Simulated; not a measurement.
# The first electron to leave Lv

Lv stands in [Rn] 5f14 6d10 7s2 7p(1/2: 2, 3/2: 2). From which sub-shell is an electron easiest to take? Each removal is a run of its own. The parent's configuration is the lowest that an earlier search found at this level.

Program: a radial shooting solver on a logarithmic mesh, Libxc functionals. Level of theory: Dirac Kohn-Sham, PBE, spin-unpolarised, spherical densities, finite nucleus. These are calculated values, not measurements, unless marked.

## 1. The atom as given

| Property | Result |
| --- | --- |
| element | livermorium (Z = 116) |
| charge | 0 |
| electrons | 116 |
| configuration | [Rn] 5f14 6d10 7s2 7p(1/2: 2, 3/2: 2) |
| nuclear rms radius | 6.1226 fm |

In the logs a row gives level, spin channel, occupation and eigenvalue; Etot, Ekin, Encl (electron-nucleus), Eh (Hartree) and Exc are energies, all in hartree; err is the last residual, it the number of iterations.

A shell typed twice in an input gives the lower j, then the higher j.

## 2. The parent, Lv

Input:

```text
Z 116
configuration [Rn] 5f14 6d10 7s2 7p2 7p2
relativity Dirac
functional pbe,pbe
spin unpolarised
j_filling energy
nucleus finite rms 6.1226 fm
c 137.035999084
```

Standard output:

```text
1s1/2   1   2.0000       -7753.34283821
2s1/2   1   2.0000       -1604.04862066
2p1/2   1   2.0000       -1569.97556374
2p3/2   1   4.0000       -1080.53225577
3s1/2   1   2.0000        -433.61861057
3p1/2   1   2.0000        -415.50921286
3p3/2   1   4.0000        -296.42074587
3d3/2   1   4.0000        -266.67510435
3d5/2   1   6.0000        -247.32762946
4s1/2   1   2.0000        -126.29720317
4p1/2   1   2.0000        -117.08893704
4p3/2   1   4.0000         -82.75301405
4d3/2   1   4.0000         -68.16072530
4d5/2   1   6.0000         -62.85074664
4f5/2   1   6.0000         -43.75799544
4f7/2   1   8.0000         -42.17740958
5s1/2   1   2.0000         -34.10709480
5p1/2   1   2.0000         -29.86101903
5p3/2   1   4.0000         -19.77587082
5d3/2   1   4.0000         -13.52189862
5d5/2   1   6.0000         -12.13342782
5f5/2   1   6.0000          -4.66757199
5f7/2   1   8.0000          -4.35423356
6s1/2   1   2.0000          -6.87546570
6p1/2   1   2.0000          -5.25272919
6p3/2   1   4.0000          -2.95019377
6d3/2   1   4.0000          -1.02756255
6d5/2   1   6.0000          -0.82404854
7s1/2   1   2.0000          -0.73817445
7p1/2   1   2.0000          -0.35742411
7p3/2   1   2.0000          -0.13166347
Etot -52239.40827178003
Ekin 77911.82761726316
Encl -147743.42498036526
Eh 18349.180049140195
Exc -756.9909578181193
err 2.2740460337120848e-08
it 14
```

7p3/2 is the highest filled level (-3.583 eV).

Sizes of the orbitals, from the radial functions (bohr):

```
level  occupation  energy (eV)     <r>  outermost maximum (interpolated)  90 % within  nodes
5f5/2           6      -127.01  0.6346                             0.562        0.947      1
5f7/2           8      -118.48  0.6494                             0.574        0.969      1
6p3/2           4      -80.279   1.109                              1.02         1.57      4
6d3/2           4      -27.961   1.364                              1.18         2.00      3
6d5/2           6      -22.424   1.459                              1.25         2.15      3
7s1/2           2      -20.087   1.982                              1.75         2.85      6
7p1/2           2       -9.726   2.369                              1.99         3.50      5
7p3/2           2       -3.583   3.458                              2.75         5.27      5
```

The radial density on a logarithmic grid:

```
r (bohr)  4πr²ρ (e/bohr)
0.000508           48.20
0.000828           79.05
 0.00135           121.4
 0.00218           170.0
 0.00355           211.3
 0.00579           219.6
 0.00943           191.7
  0.0152           185.7
  0.0248           231.5
  0.0404           212.4
  0.0653           218.6
   0.106           215.6
   0.173           183.7
   0.282           124.2
   0.456           83.04
   0.744           44.60
    1.21           18.99
    1.96           6.601
    3.19           1.467
    5.20          0.2131
```

## 3. Remove 7p3/2: [Rn] 5f14 6d10 7s2 7p(1/2: 2, 3/2: 1)

Changes since step 2:

```diff
@@ -1,3 +1,3 @@
 Z 116
-configuration [Rn] 5f14 6d10 7s2 7p2 7p2
+configuration [Rn] 5f14 6d10 7s2 7p2 7p1
 relativity Dirac
```

Standard output:

```text
1s1/2   1   2.0000       -7753.61717341
2s1/2   1   2.0000       -1604.32299937
2p1/2   1   2.0000       -1570.25004280
2p3/2   1   4.0000       -1080.80666008
3s1/2   1   2.0000        -433.89287397
3p1/2   1   2.0000        -415.78349057
3p3/2   1   4.0000        -296.69501753
3d3/2   1   4.0000        -266.94936657
3d5/2   1   6.0000        -247.60188574
4s1/2   1   2.0000        -126.57142710
4p1/2   1   2.0000        -117.36316750
4p3/2   1   4.0000         -83.02722990
4d3/2   1   4.0000         -68.43494153
4d5/2   1   6.0000         -63.12495717
4f5/2   1   6.0000         -44.03221033
4f7/2   1   8.0000         -42.45162248
5s1/2   1   2.0000         -34.38119753
5p1/2   1   2.0000         -30.13512382
5p3/2   1   4.0000         -20.04994125
5d3/2   1   4.0000         -13.79595405
5d5/2   1   6.0000         -12.40746841
5f5/2   1   6.0000          -4.94154013
5f7/2   1   8.0000          -4.62818938
6s1/2   1   2.0000          -7.14918206
6p1/2   1   2.0000          -5.52642793
6p3/2   1   4.0000          -3.22395054
6d3/2   1   4.0000          -1.30082693
6d5/2   1   6.0000          -1.09678564
7s1/2   1   2.0000          -1.00535394
7p1/2   1   2.0000          -0.61535940
7p3/2   1   1.0000          -0.36057198
Etot -52239.16539624962
Ekin 77911.79082940202
Encl -147711.7484022781
Eh 18317.583943276462
Exc -756.7917666499877
err 1.7432884519851103e-08
it 14
```

E − E(parent) = 6.609 eV.

## 4. Remove 7p1/2: [Rn] 5f14 6d10 7s2 7p(1/2: 1, 3/2: 2)

Changes since step 3:

```diff
@@ -1,3 +1,3 @@
 Z 116
-configuration [Rn] 5f14 6d10 7s2 7p2 7p1
+configuration [Rn] 5f14 6d10 7s2 7p1 7p2
 relativity Dirac
```

Standard output:

```text
1s1/2   1   2.0000       -7753.69149800
2s1/2   1   2.0000       -1604.39287889
2p1/2   1   2.0000       -1570.32049172
2p3/2   1   4.0000       -1080.87603156
3s1/2   1   2.0000        -433.96191865
3p1/2   1   2.0000        -415.85260435
3p3/2   1   4.0000        -296.76394470
3d3/2   1   4.0000        -267.01818717
3d5/2   1   6.0000        -247.67069179
4s1/2   1   2.0000        -126.64029191
4p1/2   1   2.0000        -117.43203920
4p3/2   1   4.0000         -83.09601694
4d3/2   1   4.0000         -68.50369831
4d5/2   1   6.0000         -63.19369820
4f5/2   1   6.0000         -44.10095808
4f7/2   1   8.0000         -42.52036717
5s1/2   1   2.0000         -34.44993305
5p1/2   1   2.0000         -30.20384502
5p3/2   1   4.0000         -20.11852545
5d3/2   1   4.0000         -13.86442686
5d5/2   1   6.0000         -12.47587167
5f5/2   1   6.0000          -5.00983837
5f7/2   1   8.0000          -4.69646728
6s1/2   1   2.0000          -7.21731474
6p1/2   1   2.0000          -5.59459563
6p3/2   1   4.0000          -3.29150002
6d3/2   1   4.0000          -1.36449516
6d5/2   1   6.0000          -1.15870593
7s1/2   1   2.0000          -1.05534777
7p1/2   1   1.0000          -0.65841409
7p3/2   1   2.0000          -0.39041964
Etot -52238.90392953822
Ekin 77910.45130588264
Encl -147702.50542315468
Eh 18309.83195746468
Exc -756.6817697308604
err 1.944296788232563e-08
it 14
```

E − E(parent) = 13.724 eV.

## 5. Remove 7s1/2: [Rn] 5f14 6d10 7s1 7p(1/2: 2, 3/2: 2)

Changes since step 4:

```diff
@@ -1,3 +1,3 @@
 Z 116
-configuration [Rn] 5f14 6d10 7s2 7p1 7p2
+configuration [Rn] 5f14 6d10 7s1 7p2 7p2
 relativity Dirac
```

Standard output:

```text
1s1/2   1   2.0000       -7753.72749638
2s1/2   1   2.0000       -1604.42892861
2p1/2   1   2.0000       -1570.35630601
2p3/2   1   4.0000       -1080.91205651
3s1/2   1   2.0000        -433.99857624
3p1/2   1   2.0000        -415.88917939
3p3/2   1   4.0000        -296.80068221
3d3/2   1   4.0000        -267.05482863
3d5/2   1   6.0000        -247.70738367
4s1/2   1   2.0000        -126.67729973
4p1/2   1   2.0000        -117.46902981
4p3/2   1   4.0000         -83.13302429
4d3/2   1   4.0000         -68.54070009
4d5/2   1   6.0000         -63.23070282
4f5/2   1   6.0000         -44.13799700
4f7/2   1   8.0000         -42.55740956
5s1/2   1   2.0000         -34.48685634
5p1/2   1   2.0000         -30.24074961
5p3/2   1   4.0000         -20.15524845
5d3/2   1   4.0000         -13.90107151
5d5/2   1   6.0000         -12.51245243
5f5/2   1   6.0000          -5.04625663
5f7/2   1   8.0000          -4.73284580
6s1/2   1   2.0000          -7.25327375
6p1/2   1   2.0000          -5.63032894
6p3/2   1   4.0000          -3.32540797
6d3/2   1   4.0000          -1.39461503
6d5/2   1   6.0000          -1.18738490
7s1/2   1   1.0000          -1.07576708
7p1/2   1   2.0000          -0.67512306
7p3/2   1   2.0000          -0.40049304
Etot -52238.505129837235
Ekin 77909.56972721816
Encl -147697.2451032815
Eh 18305.790591842815
Exc -756.6203456167223
err 1.9568391721803695e-08
it 14
```

E − E(parent) = 24.576 eV.

## 6. Remove 6d5/2: [Rn] 5f14 6d(3/2: 4, 5/2: 5) 7s2 7p(1/2: 2, 3/2: 2)

Changes since step 5:

```diff
@@ -1,3 +1,3 @@
 Z 116
-configuration [Rn] 5f14 6d10 7s1 7p2 7p2
+configuration [Rn] 5f14 6d4 6d5 7s2 7p2 7p2
 relativity Dirac
```

Standard output:

```text
1s1/2   1   2.0000       -7753.80830524
2s1/2   1   2.0000       -1604.52087068
2p1/2   1   2.0000       -1570.44658420
2p3/2   1   4.0000       -1081.00504299
3s1/2   1   2.0000        -434.09008411
3p1/2   1   2.0000        -415.98081282
3p3/2   1   4.0000        -296.89190084
3d3/2   1   4.0000        -267.14711299
3d5/2   1   6.0000        -247.79945210
4s1/2   1   2.0000        -126.76699828
4p1/2   1   2.0000        -117.55878557
4p3/2   1   4.0000         -83.22236706
4d3/2   1   4.0000         -68.63029905
4d5/2   1   6.0000         -63.32018403
4f5/2   1   6.0000         -44.22754389
4f7/2   1   8.0000         -42.64688804
5s1/2   1   2.0000         -34.57433062
5p1/2   1   2.0000         -30.32819892
5p3/2   1   4.0000         -20.24198718
5d3/2   1   4.0000         -13.98783778
5d5/2   1   6.0000         -12.59910335
5f5/2   1   6.0000          -5.13193186
5f7/2   1   8.0000          -4.81828800
6s1/2   1   2.0000          -7.33557184
6p1/2   1   2.0000          -5.71048725
6p3/2   1   4.0000          -3.39364528
6d3/2   1   4.0000          -1.44930741
6d5/2   1   5.0000          -1.23745096
7s1/2   1   2.0000          -1.10373096
7p1/2   1   2.0000          -0.69488800
7p3/2   1   2.0000          -0.40821515
Etot -52238.382496812155
Ekin 77911.8830964319
Encl -147690.16637543545
Eh 18296.38070244623
Exc -756.4799202548397
err 1.6967574762295976e-08
it 14
```

E − E(parent) = 27.913 eV.

## 7. Summary of results

```
        case                                  final configuration  Δ-SCF (eV)  −ε of the level emptied (eV)
remove 7p3/2                [Rn] 5f14 6d10 7s2 7p(1/2: 2, 3/2: 1)       6.609                         3.583
remove 7p1/2                [Rn] 5f14 6d10 7s2 7p(1/2: 1, 3/2: 2)      13.724                         9.726
remove 7s1/2                [Rn] 5f14 6d10 7s1 7p(1/2: 2, 3/2: 2)      24.576                        20.087
remove 6d5/2  [Rn] 5f14 6d(3/2: 4, 5/2: 5) 7s2 7p(1/2: 2, 3/2: 2)      27.913                        22.424
```

The 7p3/2 electron leaves first, at 6.609 eV; the next cheapest, 7p1/2, costs 13.724 eV. 7p3/2 is also the highest occupied level of the parent.

Time and hardware: 5 timed runs behind this took 0.28 to 5.7 s of wall time each (median 0.28 s), on one thread (processor not recorded).
